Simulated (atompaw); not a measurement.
# How the radius of the local potential shapes a PAW (atompaw) potential for Ac

Aim: generate and test one potential in full, then change the radius of the local potential and see what happens to hardness, ghosts and scattering.

Method: atompaw 4.2.0.5, PBE, scalar-relativistic.

4 further runs of the same task are left out: 4 that didn't finish.

### Step 1. The atom and the settings

The settings as typed:

```
element                 : actinium (Ac, Z = 89)
type                    : PAW
frozen core             : [Xe] 4f14 5d10
valence charge          : 11
reference configuration : 5f0 6s2 6p6 6d1 7s0 7p0 (charge +2)
partial waves           : 6s (bound): rc 2.50 bohr; 7s (bound, empty): rc 3.00 bohr; 6p (bound): rc 2.20 bohr; 7p (bound, empty): rc 3.00 bohr; 6d (bound): rc 3.00 bohr; 6d channel at 3.25 Ry: rc 3.00 bohr; 5f (bound, empty): rc 1.75 bohr; 5f channel at -0.3 Ry: rc 1.75 bohr
local potential         : bessel scheme, radius 1.78 bohr
core correction         : smooth core density matched at 1.95 bohr
augmentation charge     : sinc compensation charge, radius 2.65 bohr; PAW radius 3.00 bohr; waves and projectors: custom rrkj vanderbiltortho
```

The outer shells as boxes (Hund's rule for the drawing; the calculation is spin-unpolarised):

```
[Xe] core
4f [↑↓][↑↓][↑↓][↑↓][↑↓][↑↓][↑↓]
5d [↑↓][↑↓][↑↓][↑↓][↑↓]
5f [  ][  ][  ][  ][  ][  ][  ]
6s [↑↓]
6p [↑↓][↑↓][↑↓]
6d [↑ ][  ][  ][  ][  ]
7s [  ]
7p [  ][  ][  ]
```

An earlier all-electron run gives the scale for the radii.

All-electron outer shells of the reference configuration (PBE, scalar-relativistic, ld1.x):

```tsv
shell	level (eV)	outermost node (bohr)	outermost maximum (bohr)
5p	-187.74	0.43	0.75
5d	-92.71	0.45	0.86
6s	-53.08	0.83	1.45
6p	-32.49	0.95	1.75
7s	-13.92	1.88	3.44
6d	-13.36	1.17	2.49
5f	-12.13	0.47	1.25
7p	-9.64	2.32	4.37
```

### Step 2. The first potential

Input file Ac.input:

```
Ac 89
GGA-PBE scalarrelativistic loggrid 2001 logderivrange -6 5 276
7 7 6 5 0 0
7 0 0
7 1 0
6 2 1
5 3 0
0 0 0
c
c
c
c
c
v
v
c
c
c
c
v
v
c
c
c
v
c
v
3
3.00 2.65 1.78 1.95
n
n
y
3.25
n
y
-0.3
n
custom rrkj vanderbiltortho sinc
bessel
2.50
3.00
2.20
3.00
3.00
3.00
1.75
1.75
PWSCFOUT
UPFDX 0.0125d0 UPFXMIN -7.d0 UPFZMESH 89.d0
END
```

The run is started by

```sh
$ atompaw < Ac.input > Ac.log
```

What the program wrote to the file Ac (summary file):

```text
 Completed calculations for Ac (AE)

 Exchange-correlation type: GGA, Perdew-Burke-Ernzerhof

 Radial integration grid is logarithmic 
 r0 =   7.7773785E-05 h =   6.9218669E-03   n =      2001 rmax =   8.0000000E+01

 Scalar relativistic calculation

 AEatom converged in  29 iterations
   nz     =  89.00
   delta  =       2.272596571947E-14

 All Electron Orbital energies:         
  n  l      occupancy      energy
  1  0      2.0000000E+00 -7.8744522E+03
  2  0      2.0000000E+00 -1.4544231E+03
  3  0      2.0000000E+00 -3.6338357E+02
  4  0      2.0000000E+00 -9.0991849E+01
  5  0      2.0000000E+00 -2.0241698E+01
  6  0      2.0000000E+00 -3.9010188E+00
  7  0      0.0000000E+00 -1.0230439E+00
  2  1      6.0000000E+00 -1.2208555E+03
  3  1      6.0000000E+00 -2.9800639E+02
  4  1      6.0000000E+00 -6.9619519E+01
  5  1      6.0000000E+00 -1.3798638E+01
  6  1      6.0000000E+00 -2.3877772E+00
  7  1      0.0000000E+00 -7.0814010E-01
  3  2      1.0000000E+01 -2.3855144E+02
  4  2      1.0000000E+01 -4.7177711E+01
  5  2      1.0000000E+01 -6.8139508E+00
  6  2      1.0000000E+00 -9.8184447E-01
  4  3      1.4000000E+01 -2.3034502E+01
  5  3      0.0000000E+00 -8.9156769E-01

 Total energy
   Total                    :   -51406.46865763013921

 ---
 Completed calculations for Ac (SC)

 Exchange-correlation type: GGA, Perdew-Burke-Ernzerhof

 Radial integration grid is logarithmic 
 r0 =   7.7773785E-05 h =   6.9218669E-03   n =      2001 rmax =   8.0000000E+01

 Scalar relativistic calculation

 SCatom converged in   4 iterations
   nz     =  89.00
   delta  =       3.137539558337E-15

 Valence Electron Orbital energies:         
  n  l      occupancy      energy
   6  0      2.0000000E+00 -3.9010188E+00
   7  0      0.0000000E+00 -1.0230439E+00
   6  1      6.0000000E+00 -2.3877772E+00
   7  1      0.0000000E+00 -7.0814010E-01
   6  2      1.0000000E+00 -9.8184447E-01
   5  3      0.0000000E+00 -8.9156768E-01

 Total energy
   Total                    :   -51406.46865762756352
   Valence                  :     -936.16305763856644

 PAW parameters: 
       lmax =            3
         rc =    3.0072825035512536     
        irc =         1527
   rc_shape =    2.6549871452868516     
    rc_vloc =    1.7893979663393227     
    rc_core =    1.9578897619913032     
   Vloc: truncated form - Vps(r)=A.sin(qr)/r for r<rc
   Projector type: RRKJ pseudization + Vanderbilt ortho.
   Sinc^2 compensation charge shape zeroed at   2.6550E+00

 Number of basis functions     8
 No.   n  nodes  l      Energy         Cp coeff         Occ
  1    6    5    0   -0.3901019E+01  0.2335396E+00  0.2000000E+01
  2    7    6    0   -0.1023044E+01  0.4715247E+01  0.0000000E+00
  3    6    4    1   -0.2387777E+01 -0.4921127E+01  0.6000000E+01
  4    7    5    1   -0.7081401E+00 -0.7327980E+01  0.0000000E+00
  5    6    3    2   -0.9818445E+00  0.3080870E+01  0.1000000E+01
  6  999    4    2    0.3250000E+01  0.8662361E+00  0.0000000E+00
  7    5    1    3   -0.8915677E+00  0.3437606E+04  0.0000000E+00
  8  999    2    3   -0.3000000E+00  0.7230988E+03  0.0000000E+00

 Eigenvalues of overlap operator (in the basis of projectors):
    1        1.20407930E-01
    2        2.47073716E-01
    3        5.15658652E-01
    4        1.55865653E+00
    5        4.45489434E+00
    6        1.69766896E+01
    7        2.45035003E+01
    8        7.03183075E+05

 Orbital leakage outside PAW augmentation regions
   orb  is_core?  %out_of_sphere
   1 0    T           0.00
   2 0    T           0.00
   3 0    T           0.00
   4 0    T           0.00
   5 0    T           0.00
   6 0    F           1.15
   7 0    F          75.44
   2 1    T           0.00
   3 1    T           0.00
   4 1    T           0.00
   5 1    T           0.00
   6 1    F           6.57
   7 1    F          90.56
   3 2    T           0.00
   4 2    T           0.00
   5 2    T           0.01
   6 2    F          42.57
   4 3    T           0.00
   5 3    F          10.01

 Summary of PAW energies
   Total valence energy     :   -936.17462032342667
   Smooth energy            :      7.34120479984337
   One center               :   -943.51582512327002
   Smooth kinetic           :     19.19819907701764
   Vloc energy              :     -6.69619611271311
   Smooth exch-corr         :    -15.10757761900330
   One-center xc            :   -873.86141811790287
```

Wall time 6.9 s (1 thread, shared host).

Partial waves on a coarse radial grid (AE all-electron, PS pseudo):

| r (bohr) | 6d AE | 6d PS | 7s AE | 7s PS |
| --- | --- | --- | --- | --- |
| 0.115 | -0.1110 | 0.0004 | 0.1052 | -0.0262 |
| 0.231 | 0.1525 | 0.0032 | -0.1282 | -0.0514 |
| 0.346 | 0.1485 | 0.0104 | -0.0571 | -0.0741 |
| 0.462 | -0.0401 | 0.0241 | 0.1442 | -0.0935 |
| 0.577 | -0.2119 | 0.0452 | 0.2126 | -0.1082 |
| 0.692 | -0.2963 | 0.0746 | 0.1424 | -0.1178 |
| 0.808 | -0.2938 | 0.1126 | 0.0036 | -0.1214 |
| 0.923 | -0.2292 | 0.1579 | -0.1379 | -0.1185 |
| 1.038 | -0.1291 | 0.2097 | -0.2475 | -0.1088 |
| 1.154 | -0.0128 | 0.2666 | -0.3124 | -0.0920 |
| 1.269 | 0.1041 | 0.3256 | -0.3318 | -0.0686 |
| 1.385 | 0.2153 | 0.3855 | -0.3127 | -0.0383 |
| 1.500 | 0.3143 | 0.4430 | -0.2644 | -0.0023 |
| 1.615 | 0.4001 | 0.4963 | -0.1956 | 0.0391 |
| 1.731 | 0.4725 | 0.5442 | -0.1132 | 0.0855 |
| 1.846 | 0.5306 | 0.5844 | -0.0252 | 0.1350 |
| 1.962 | 0.5762 | 0.6168 | 0.0649 | 0.1875 |
| 2.077 | 0.6099 | 0.6404 | 0.1517 | 0.2409 |
| 2.192 | 0.6332 | 0.6559 | 0.2333 | 0.2944 |
| 2.308 | 0.6477 | 0.6638 | 0.3086 | 0.3474 |
| 2.423 | 0.6542 | 0.6649 | 0.3751 | 0.3976 |
| 2.538 | 0.6543 | 0.6606 | 0.4330 | 0.4445 |
| 2.654 | 0.6489 | 0.6520 | 0.4827 | 0.4875 |
| 2.769 | 0.6390 | 0.6401 | 0.5234 | 0.5249 |
| 2.885 | 0.6254 | 0.6255 | 0.5564 | 0.5566 |
| 3.000 | 0.6090 | 0.6090 | 0.5815 | 0.5815 |

### Step 3. Logarithmic derivatives

Taken from the files of the generation run. The phase is arctan(r·u′/u) with u = r·R, unwrapped, with energies in Ry. A pole is an energy at which the radial function vanishes at the test radius. The pseudo phase is shifted by a multiple of π to meet the all-electron one at the reference energy. Levels narrower than the energy grid can be missing from the poles. The last column is the largest difference on the grid between −1 and +1 Ry.

| channel | radius (bohr) | reference (Ry) | poles AE | poles PS | window around the reference with phases within 0.05 rad (Ry) | largest difference near zero (rad) |
| --- | --- | --- | --- | --- | --- | --- |
| s | 3.01 | -1.02 | -3.79, 2.12 | -3.79, 0.77, 3.85 | below -0.5 | 0.230 |
| p | 3.01 | -0.71 | -2.04, 3.91 | -2.04, 3.75 | below 4.2 | 0.027 |
| d | 3.01 | -0.98 | 0.22 | 0.20 | the whole range | 0.005 |
| f | 3.01 | -0.89 | -0.67, 3.39 | -0.67, 3.43 | the whole range | 0.003 |

Phases (rad) along the scan:

| E (Ry) | s AE | s PS | d AE | d PS |
| --- | --- | --- | --- | --- |
| -6.00 | 1.398 | 1.395 | 1.417 | 1.416 |
| -5.52 | 1.382 | 1.380 | 1.409 | 1.407 |
| -5.04 | 1.359 | 1.356 | 1.398 | 1.396 |
| -4.56 | 1.312 | 1.308 | 1.385 | 1.383 |
| -4.08 | 0.893 | 0.881 | 1.369 | 1.367 |
| -3.60 | -1.679 | -1.682 | 1.347 | 1.345 |
| -3.12 | -1.765 | -1.768 | 1.317 | 1.315 |
| -2.64 | -1.819 | -1.823 | 1.270 | 1.268 |
| -2.16 | -1.885 | -1.889 | 1.187 | 1.184 |
| -1.68 | -1.991 | -1.995 | 0.986 | 0.982 |
| -1.20 | -2.219 | -2.220 | 0.129 | 0.127 |
| -0.72 | -2.901 | -2.913 | -1.155 | -1.156 |
| -0.24 | -3.975 | -4.045 | -1.457 | -1.460 |
| 0.24 | -4.384 | -4.476 | -1.575 | -1.578 |
| 0.72 | -4.541 | -4.691 | -1.649 | -1.654 |
| 1.20 | -4.623 | -5.091 | -1.716 | -1.722 |
| 1.68 | -4.676 | -7.382 | -1.798 | -1.804 |
| 2.16 | -4.716 | -7.672 | -1.934 | -1.942 |
| 2.64 | -4.749 | -7.757 | -2.277 | -2.287 |
| 3.12 | -4.782 | -7.804 | -3.412 | -3.413 |
| 3.60 | -4.817 | -7.839 | -4.222 | -4.225 |
| 4.08 | -4.860 | -7.867 | -4.455 | -4.462 |
| 4.56 | -4.922 | -7.894 | -4.556 | -4.567 |

### Step 4. Cutoff and ghost test in a Bessel basis

This step uses the generator's waves and projectors in a separate script. Basis: spherical Bessel functions vanishing at 20 bohr, q² up to the cutoff; potential fixed at the reference.

All-electron valence levels (Ry): 6s -3.9010, 7s -1.0230, 6p -2.3878, 7p -0.7081, 6d -0.9818, 5f -0.8916. The lowest levels of each channel (Ry) by cutoff; the last column sums, over occupied levels, occupation times the distance from the level at 400 Ry. A positive value at high cutoff is not a bound level.

| cutoff (Ry) | s #1 | s #2 | p #1 | p #2 | d #1 | f #1 | Σ f·Δε (mRy) |
| --- | --- | --- | --- | --- | --- | --- | --- |
| 8 | -3.8993 | -1.0229 | -2.3705 | -0.6804 | -0.9766 | -0.3972 | 113.0 |
| 10 | -3.9007 | -1.0230 | -2.3794 | -0.6943 | -0.9811 | -0.4138 | 52.3 |
| 12 | -3.9007 | -1.0230 | -2.3846 | -0.7042 | -0.9818 | -0.4396 | 20.2 |
| 15 | -3.9009 | -1.0230 | -2.3873 | -0.7079 | -0.9818 | -0.5117 | 3.6 |
| 18 | -3.9010 | -1.0231 | -2.3877 | -0.7079 | -0.9818 | -0.5808 | 1.1 |
| 21 | -3.9010 | -1.0231 | -2.3877 | -0.7080 | -0.9819 | -0.6512 | 0.7 |
| 25 | -3.9010 | -1.0231 | -2.3877 | -0.7081 | -0.9819 | -0.7441 | 0.7 |
| 30 | -3.9010 | -1.0231 | -2.3878 | -0.7081 | -0.9819 | -0.8245 | 0.3 |
| 400 | -3.9010 | -1.0231 | -2.3878 | -0.7081 | -0.9819 | -0.8915 | 0.0 |

The sum stays within 10 mRy from 15 Ry and within 1 mRy from 21 Ry. The sum leaves out empty levels, which can need more. Ghost test: no level below the all-electron spectrum of its channel (s, p, d, f tested).

### Step 5. Changed: radius of the local potential (bohr) = 2.64

Changes to Ac.input since step 2:

```diff
@@ -28,3 +28,3 @@
 3
-3.00 2.65 1.78 1.95
+3.00 2.65 2.64 1.95
 n
```

The run is started by

```sh
$ atompaw < Ac.input > Ac.log
```

The output, the file Ac (summary file):

```text
 Completed calculations for Ac (AE)

 Exchange-correlation type: GGA, Perdew-Burke-Ernzerhof

 Radial integration grid is logarithmic 
 r0 =   7.7773785E-05 h =   6.9218669E-03   n =      2001 rmax =   8.0000000E+01

 Scalar relativistic calculation

 AEatom converged in  29 iterations
   nz     =  89.00
   delta  =       2.272596571947E-14

[... all-electron levels as in step 2 ...]

 Total energy
   Total                    :   -51406.46865763013921

 ---
 Completed calculations for Ac (SC)

 Exchange-correlation type: GGA, Perdew-Burke-Ernzerhof

 Radial integration grid is logarithmic 
 r0 =   7.7773785E-05 h =   6.9218669E-03   n =      2001 rmax =   8.0000000E+01

 Scalar relativistic calculation

 SCatom converged in   4 iterations
   nz     =  89.00
   delta  =       3.137539558337E-15

 Valence Electron Orbital energies:         
  n  l      occupancy      energy
   6  0      2.0000000E+00 -3.9010188E+00
   7  0      0.0000000E+00 -1.0230439E+00
   6  1      6.0000000E+00 -2.3877772E+00
   7  1      0.0000000E+00 -7.0814010E-01
   6  2      1.0000000E+00 -9.8184447E-01
   5  3      0.0000000E+00 -8.9156768E-01

 Total energy
   Total                    :   -51406.46865762756352
   Valence                  :     -936.16305763856644

 PAW parameters: 
       lmax =            3
         rc =    3.0072825035512536     
        irc =         1527
   rc_shape =    2.6549871452868516     
    rc_vloc =    2.6549871452868516     
    rc_core =    1.9578897619913032     
   Vloc: truncated form - Vps(r)=A.sin(qr)/r for r<rc
   Projector type: RRKJ pseudization + Vanderbilt ortho.
   Sinc^2 compensation charge shape zeroed at   2.6550E+00

 Number of basis functions     8
 No.   n  nodes  l      Energy         Cp coeff         Occ
  1    6    5    0   -0.3901019E+01 -0.4285501E+00  0.2000000E+01
  2    7    6    0   -0.1023044E+01  0.5941956E+01  0.0000000E+00
  3    6    4    1   -0.2387777E+01 -0.1079141E+01  0.6000000E+01
  4    7    5    1   -0.7081401E+00 -0.5053396E+01  0.0000000E+00
  5    6    3    2   -0.9818445E+00 -0.4052572E+01  0.1000000E+01
  6  999    4    2    0.3250000E+01  0.7454586E+00  0.0000000E+00
  7    5    1    3   -0.8915677E+00 -0.2688621E+02  0.0000000E+00
  8  999    2    3   -0.3000000E+00 -0.6147107E+01  0.0000000E+00

 Eigenvalues of overlap operator (in the basis of projectors):
    1        4.25769711E-02
    2        2.53052717E-01
    3        4.76371943E-01
    4        1.87692204E+00
    5        2.17529909E+00
    6        1.45580861E+01
    7        1.46759363E+01
    8        9.35294636E+01

 Orbital leakage outside PAW augmentation regions
   orb  is_core?  %out_of_sphere
   1 0    T           0.00
   2 0    T           0.00
   3 0    T           0.00
   4 0    T           0.00
   5 0    T           0.00
   6 0    F           1.15
   7 0    F          75.44
   2 1    T           0.00
   3 1    T           0.00
   4 1    T           0.00
   5 1    T           0.00
   6 1    F           6.57
   7 1    F          90.56
   3 2    T           0.00
   4 2    T           0.00
   5 2    T           0.01
   6 2    F          42.57
   4 3    T           0.00
   5 3    F          10.01

 Summary of PAW energies
   Total valence energy     :   -936.16305803246962
   Smooth energy            :     33.66424620481688
   One center               :   -969.82730423728651
   Smooth kinetic           :     19.19819907701764
   Vloc energy              :     19.62684529226039
   Smooth exch-corr         :    -15.10757761900330
   One-center xc            :   -873.86141811790287
```

Wall time 7.5 s (1 thread, shared host).

With this change the loose cutoff stays at 15 Ry, there is no bound ghost and the phase difference near zero goes from 0.23 to 0.05 rad.

### Step 6. All runs side by side

Cutoffs, loose and tight: the cutoffs (Ry, on a coarse ladder) from which the occupation-weighted sum of valence levels, in a spherical-Bessel basis at the reference potential, stays within 10 and 1 mRy of its value at 400 Ry; empty and scattering waves don't count. The number of plane waves in a given cell goes as the cutoff to the power 3/2; it is given for the loose cutoff, relative to the first potential. The phase difference is the largest within 1 Ry of zero, over the channels with partial waves.

| radius of the local potential (bohr) | outcome | cutoff, loose | cutoff, tight | plane waves, relative | bound ghosts | phase difference near zero (rad) | lowest overlap eigenvalue (Bessel basis) |
| --- | --- | --- | --- | --- | --- | --- | --- |
| 1.78 (first) | generated | 15 Ry | 21 Ry | 1.00 | none | 0.230 | 0.115 |
| 2.64 | generated | 15 Ry | 21 Ry | 1.00 | none | 0.054 | 0.039 |

The loose cutoff is 15 Ry at 1.78 and 15 Ry at 2.64.

The first potential by itself. It counts as soft on the atom at that tolerance, with 15 Ry needed at the looser tolerance. The slowest occupied level is 6p: taken alone it needs 15 Ry to come within 1 mRy, against 10 Ry for 6s. That counts occupied waves only; other projectors can need more. The Bessel-basis test finds no level below the valence levels. Of the channels read, s scatters worst near zero energy, by up to 0.23 rad.
